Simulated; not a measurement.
**What each level of theory costs: C8H20O4Si, SMILES CCO[Si](OCC)(OCC)OCC, on Neoverse N1 cores, threads left to the program**

Program: an electronic-structure code. No other job shared the machine, and each run was timed once from launch to exit. Hardware: an Arm Neoverse N1 node (56 of its 64 cores, memory capped at 64 GiB); an Intel Xeon 6975P-C node (Granite Rapids, 96 cores, 192 hardware threads, 360 GiB); a node with eight NVIDIA H100 80GB cards and 96 AMD EPYC 7R13 cores; a node with four NVIDIA GB300 Max-Q cards and 144 Grace (Neoverse V2) cores; a node with four NVIDIA GB200 cards and 144 Grace (Neoverse V2) cores. System services beside the runs took up to 5 cores. Precision is the program's default, which works at lower precision where that pays. The program fits or factors the two-electron integrals of a Gaussian basis by default.

The first rung is HF.

Commands are shown without the flags for output files and display.

```
atoms           : 33
electrons       : 114
basis           : def2-tzvp
basis functions : 529
```

Input used:

```yaml
crystal:
  periodic: [false, false, false]
  atoms:
    - { symbol: C, position_ang: [0.2400, -2.0100, 3.3900] }
    - { symbol: C, position_ang: [0.3100, -0.7800, 2.5100] }
    - { symbol: O, position_ang: [-0.0400, -1.1600, 1.1900] }
    # ... 29 more atoms, left out here ...
    - { symbol: H, position_ang: [3.8100, 1.1300, -1.4800] }
basis:
  gaussian: { orbitals: def2-tzvp }
hamiltonian: { xc: hf }
```

Command for every rung:

```bash
taskset -c 8-63 dft run input.yaml --backend cpu --max-ram 64GiB
```

Lines that stand in the other rungs' inputs in place of, or beside, those above:

```yaml
# PBE
hamiltonian: { xc: pbe }
# r2SCAN
hamiltonian: { xc: r2scan }
# PBE0
hamiltonian: { xc: pbe0 }
# wB97M-V
hamiltonian: { xc: { name: wB97M-V } }
# MP2
correlation: { method: mp2 }
# (no hamiltonian line)
# RPA on PBE0
hamiltonian: { xc: pbe0 }
correlation: { method: rpa }
```

```
      level  wall time  against HF  SCF iterations  threads  host memory (GiB)
         HF      3.0 s         1.0              11       56                3.0
       PBE0      4.3 s         1.4              17       56                3.1
     r2SCAN      5.4 s         1.8              20       56                2.0
        MP2      8.2 s         2.7              15       56                3.6
    wB97M-V       11 s         3.7              19       56                4.2
RPA on PBE0       14 s         4.7              22       56                3.9
```

SCF iterations count the mean-field evaluations of all starts and steps, without the stability tests. Correlated methods freeze the cores.

The same inputs on other machines (Xeon 6975P-C cores, threads left to the program: dft run input.yaml --backend cpu; 1 × H100: dft run input.yaml --backend cuda --devices 1; 1 × GB300: dft run input.yaml --backend cuda --devices 1; 1 × GB200: dft run input.yaml --backend cuda --devices 1):

| level | Xeon 6975P-C cores | 1 × H100 | 1 × GB300 | 1 × GB200 |
| --- | --- | --- | --- | --- |
| HF | 1.7 s | 2.2 s | 2.9 s | 2.0 s |
| MP2 | 3.7 s | 2.8 s | 4.4 s | 2.7 s |
| PBE | 1.3 s | 2.6 s | 4.2 s | 2.9 s |
| PBE0 | 2.0 s | 2.7 s | 4.8 s | 2.8 s |
| RPA on PBE0 | 5.9 s | 4.5 s | 8.2 s | 4.3 s |
| r2SCAN | 1.9 s | 2.9 s | 7.1 s | 3.3 s |
| wB97M-V | 4.2 s | 3.9 s | 12 s | 4.2 s |

Q: How long does PBE take on Neoverse N1 cores, threads left to the program?

A: 3.0 s, at two digits the same as the first rung; peak host memory 1.8 GiB.
